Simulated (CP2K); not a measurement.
# B3LYP/6-31G(d) (spherical functions) run of GeN2H4 (SMILES [NH2][Ge][NH2])

What is the energy change on altering one bond length of GeN2H4 at B3LYP/6-31G* (spherical functions)? 

Program for the calculation: CP2K 2026.2.

6 further runs of the same task are left out: 6 that didn't finish.

## Step 1: Starting point

GeN2H4 has 7 atoms, charge 0, and is taken as a singlet. SMILES: `[NH2][Ge][NH2]`. The shape is that of a PBE0-D4/def2-TZVP optimisation. This is one conformer, not always the lowest.

Bond lengths: N1–Ge2 1.827 Å, Ge2–N3 1.827 Å, N1–H4 1.006 Å, N1–H5 1.008 Å, N3–H6 1.008 Å, N3–H7 1.006 Å. Angles: N1–Ge2–N3 97.3°, Ge2–N1–H4 120.9°, Ge2–N1–H5 126.9°, Ge2–N3–H6 126.9°, Ge2–N3–H7 120.9°, H4–N1–H5 112.3°, H6–N3–H7 112.3°.

## Step 2: The energy at B3LYP/6-31G(d) (spherical functions)

File run.inp:

```
&GLOBAL
 PROJECT_NAME run
 RUN_TYPE ENERGY
 PRINT_LEVEL MEDIUM
&END

&FORCE_EVAL
 METHOD QS
 &DFT
  BASIS_SET_FILE_NAME ./6_31gs.basis
  POTENTIAL_FILE_NAME POTENTIAL
  &QS
   METHOD GAPW
   EPS_DEFAULT 1.0E-10
  &END
  &MGRID
   CUTOFF 280
   REL_CUTOFF 50
   NGRIDS 4
  &END
  &POISSON
   PERIODIC NONE
   POISSON_SOLVER MULTIPOLE
  &END
  ! self-consistent field
  &SCF
   SCF_GUESS ATOMIC
   EPS_SCF 1.0E-07
   MAX_SCF 150
   ADDED_MOS 3
   &DIAGONALIZATION
    ALGORITHM STANDARD
   &END
   &MIXING
    METHOD DIRECT_P_MIXING
    ALPHA 0.4
   &END
  &END
  &XC
   &XC_FUNCTIONAL
    &HYB_GGA_XC_B3LYP
    &END
   &END
   ! exact exchange
   &HF
    FRACTION 0.2
    &SCREENING
     EPS_SCHWARZ 1.0E-10
    &END
    &MEMORY
     MAX_MEMORY 1050
    &END
   &END
  &END
  &PRINT
   &MOMENTS
    PERIODIC F
    REFERENCE COM
    MAX_MOMENT 1
   &END
   &MO ON
    ENERGIES T
    OCCUPATION_NUMBERS T
    NDIGITS 6
    &EACH
     QS_SCF 0
    &END
    ADD_LAST NUMERIC
   &END
   &LOWDIN ON
   &END
   &HIRSHFELD OFF
   &END
   &MO_MOLDEN ON
    NDIGITS 8
   &END
  &END
 &END
 ! structure
 &SUBSYS
  ! box in angstrom
  &CELL
   ABC 11 9.3 9.3
   PERIODIC NONE
  &END
  &COORD
   SCALED T
   N    0.39402273   0.51812366   0.42968280
   Ge   0.49493182   0.37514516   0.49219892
   N    0.60987727   0.49047849   0.57472581
   H    0.31673182   0.49488710   0.37672581
   H    0.40601364   0.62485484   0.44229570
   H    0.60959545   0.59881183   0.57872581
   H    0.68326818   0.44793011   0.62327419
  &END
  &KIND N
   BASIS_SET 6-31Gs
   POTENTIAL ALL
   LEBEDEV_GRID 194
   RADIAL_GRID 100
  &END
  &KIND Ge
   BASIS_SET 6-31Gs
   POTENTIAL ALL
   LEBEDEV_GRID 194
   RADIAL_GRID 100
  &END
  &KIND H
   BASIS_SET 6-31Gs
   POTENTIAL ALL
   LEBEDEV_GRID 194
   RADIAL_GRID 100
  &END
 &END
&END
```

On the command line:

```console
$ OMP_NUM_THREADS=1 cp2k.psmp -i run.inp > run.out 2>&1
```

Output, shortened:

```text
CP2K| version string:                                       CP2K version 2026.2
[...]
 GLOBAL| Method name                                                        CP2K
[...]
 GLOBAL| Run type                                                         ENERGY
[...]
 DFT| Spin restricted Kohn-Sham (RKS) calculation                            RKS
 DFT| Multiplicity                                                             1
[...]
 DFT| Charge                                                                   0
[...]
 FUNCTIONAL| HYB_GGA_XC_B3LYP:
[...]
 QS| Method:                                                                GAPW
[...]
 QS| Density cutoff [a.u.]:                                                140.0
[...]
 QS| Relative density cutoff [a.u.]:                                        25.0
[...]
                             - Atoms:                                          7
[...]
                             - Spherical basis functions:                     68
[...]
 Number of electrons:                                                         50
[...]
     1 P_Mix/Diag. 0.40E+00   19.5     0.49277060     -2189.0223230978 -2.19E+03
[...]
    14 DIIS/Diag.  0.28E-06    5.4     0.00000008     -2188.6918931871  4.55E-13
  *** SCF run converged in    14 steps ***
[...]
  Overlap energy of the core charge distribution:               0.00000316458233
  Self energy of the core charge distribution:               -636.17635816712675
  Core Hamiltonian energy:                                  -1716.17998040152133
  Hartree energy:                                             157.59726455741534
  Exchange-correlation energy:                                -16.70289342004578
  Hartree-Fock Exchange energy:                               -18.40624159606339
[...]
                     Mulliken Population Analysis
 #  Atom  Element  Kind  Atomic population                           Net charge
       1     N        1          7.788586                             -0.788586
       2     Ge       2         31.698292                              0.301708
       3     N        1          7.788949                             -0.788949
       4     H        3          0.675799                              0.324201
       5     H        3          0.685932                              0.314068
       6     H        3          0.686508                              0.313492
       7     H        3          0.675933                              0.324067
 # Total charge                             50.000000                 -0.000000
[...]
  Dipole moment [Debye]
    X=  0.1160944E+00 Y=  0.1983954E+01 Z=  0.1590952E+00  Total=      1.9937060
 ENERGY| Total FORCE_EVAL ( QS ) energy [hartree]          -2188.691893187135065
[...]
```

Wall time 91 s (1 thread of AMD EPYC (Zen 3), shared host); peak memory 0.62 GiB.

## Step 3: The distorted shape at the same level

File job.inp:

```
&FORCE_EVAL
    METHOD Quickstep
    &DFT
        BASIS_SET_FILE_NAME ./6_31gs.basis
        POTENTIAL_FILE_NAME POTENTIAL
        CHARGE 0
        MULTIPLICITY 1
        &QS
            METHOD GAPW
            EPS_DEFAULT 1.0E-10
        &END QS
        &MGRID
            CUTOFF 280
            REL_CUTOFF 50
            NGRIDS 4
        &END MGRID
        &POISSON
            PERIODIC NONE
            POISSON_SOLVER MULTIPOLE
        &END POISSON
        &SCF
            SCF_GUESS ATOMIC
            EPS_SCF 1.0E-06
            MAX_SCF 50
            &OT ON
                MINIMIZER DIIS
                PRECONDITIONER FULL_ALL
            &END OT
            &OUTER_SCF
                EPS_SCF 1.0E-06
                MAX_SCF 5
            &END OUTER_SCF
        &END SCF
        &XC
            &XC_FUNCTIONAL
                &HYB_GGA_XC_B3LYP
                &END HYB_GGA_XC_B3LYP
            &END XC_FUNCTIONAL
            &HF
                FRACTION 0.2
                &SCREENING
                    EPS_SCHWARZ 1.0E-10
                    SCREEN_ON_INITIAL_P F
                &END SCREENING
                &INTERACTION_POTENTIAL
                    POTENTIAL_TYPE COULOMB
                &END INTERACTION_POTENTIAL
                &MEMORY
                    MAX_MEMORY 1050
                &END MEMORY
            &END HF
        &END XC
        &PRINT
            &MOMENTS
                PERIODIC F
                REFERENCE COM
                MAX_MOMENT 1
            &END MOMENTS
            &MO_CUBES
                NLUMO 5
                NHOMO -1
                WRITE_CUBE F
            &END MO_CUBES
            &LOWDIN ON
            &END LOWDIN
            &HIRSHFELD OFF
            &END HIRSHFELD
            &MO_MOLDEN ON
                NDIGITS 8
                NLUMO 5
            &END MO_MOLDEN
        &END PRINT
    &END DFT
    ! structure
    &SUBSYS
        &CELL
            ABC [angstrom] 11 9.6 9.3
            PERIODIC NONE
        &END CELL
        &COORD
            N     -1.178150    -0.411663    -0.702500
            Ge    -0.068150    -1.741363    -0.121100
            N      1.196250    -0.668763     0.646400
            H     -2.028350    -0.627763    -1.195000
            H     -1.046250     0.580937    -0.585200
            H      1.191600     0.842500     0.702200
            H      2.003550    -1.064463     1.097900
        &END COORD
        &TOPOLOGY
            &CENTER_COORDINATES
            &END CENTER_COORDINATES
        &END TOPOLOGY
        &KIND N
            BASIS_SET 6-31Gs
            POTENTIAL ALL
            LEBEDEV_GRID 194
            RADIAL_GRID 100
        &END KIND
        &KIND Ge
            BASIS_SET 6-31Gs
            POTENTIAL ALL
            LEBEDEV_GRID 194
            RADIAL_GRID 100
        &END KIND
        &KIND H
            BASIS_SET 6-31Gs
            POTENTIAL ALL
            LEBEDEV_GRID 194
            RADIAL_GRID 100
        &END KIND
    &END SUBSYS
&END FORCE_EVAL

&GLOBAL
    PROJECT_NAME job
    RUN_TYPE ENERGY
    PRINT_LEVEL MEDIUM
&END GLOBAL
```

On the command line:

```console
$ OMP_NUM_THREADS=1 cp2k.psmp job.inp > job.out
```

Output, shortened:

```text
CP2K| version string:                                       CP2K version 2026.2
[...]
 GLOBAL| Method name                                                        CP2K
[...]
 GLOBAL| Run type                                                         ENERGY
[...]
 DFT| Spin restricted Kohn-Sham (RKS) calculation                            RKS
 DFT| Multiplicity                                                             1
[...]
 DFT| Charge                                                                   0
[...]
 FUNCTIONAL| HYB_GGA_XC_B3LYP:
[...]
 QS| Method:                                                                GAPW
[...]
 QS| Density cutoff [a.u.]:                                                140.0
[...]
 QS| Relative density cutoff [a.u.]:                                        25.0
[...]
                             - Atoms:                                          7
[...]
                             - Spherical basis functions:                     68
[...]
 Number of electrons:                                                         50
[...]
     1 OT DIIS     0.15E+00   20.5     0.49131038     -2137.6007605346 -2.14E+03
[...]
    10 OT DIIS     0.15E+00    5.5     0.00000092     -2188.6124899914  1.23E-09
  *** SCF run converged in    10 steps ***
[...]
  Overlap energy of the core charge distribution:               0.00000294391942
  Self energy of the core charge distribution:               -636.17635816712675
  Core Hamiltonian energy:                                  -1716.55003288331704
  Hartree energy:                                             157.93888313499866
  Exchange-correlation energy:                                -16.59617431067286
  Hartree-Fock Exchange energy:                               -18.37186183767229
[...]
  Dipole moment [Debye]
    X= -0.1573715E+00 Y=  0.1530910E+01 Z= -0.1753782E-01  Total=      1.5390774
[...]
 HOMO - LUMO gap [eV] :    5.069219
 ENERGY| Total FORCE_EVAL ( QS ) energy [hartree]          -2188.612489991399798
[...]
```

Run time: 6 min. Hardware: 1 thread of AMD EPYC (Zen 3), shared host; peak memory 0.64 GiB.

## Step 4: Results

At B3LYP/6-31G* (spherical functions):

| quantity | value |
| --- | --- |
| first shape: total energy | -2188.69189 Eh |
| first shape: dipole moment | 1.99 D |
| first shape: HOMO energy | -6.28 eV |
| first shape: LUMO energy | -0.53 eV |
| first shape: HOMO–LUMO gap | 5.75 eV |
| distorted shape: total energy | -2188.61249 Eh |
| distorted shape: dipole moment | 1.54 D |
| distorted shape: HOMO energy | -6.21 eV |
| distorted shape: LUMO energy | -1.14 eV |
| distorted shape: HOMO–LUMO gap | 5.07 eV |
| energy change with the N3–H6 bond stretched from 1.008 to 1.512 Å | 2.161 eV |

In words: With the N3–H6 bond stretched from 1.008 to 1.512 Å the energy rises by 2.16 eV (208 kJ/mol). The first shape isn't relaxed at this level, so the change isn't measured from a minimum.
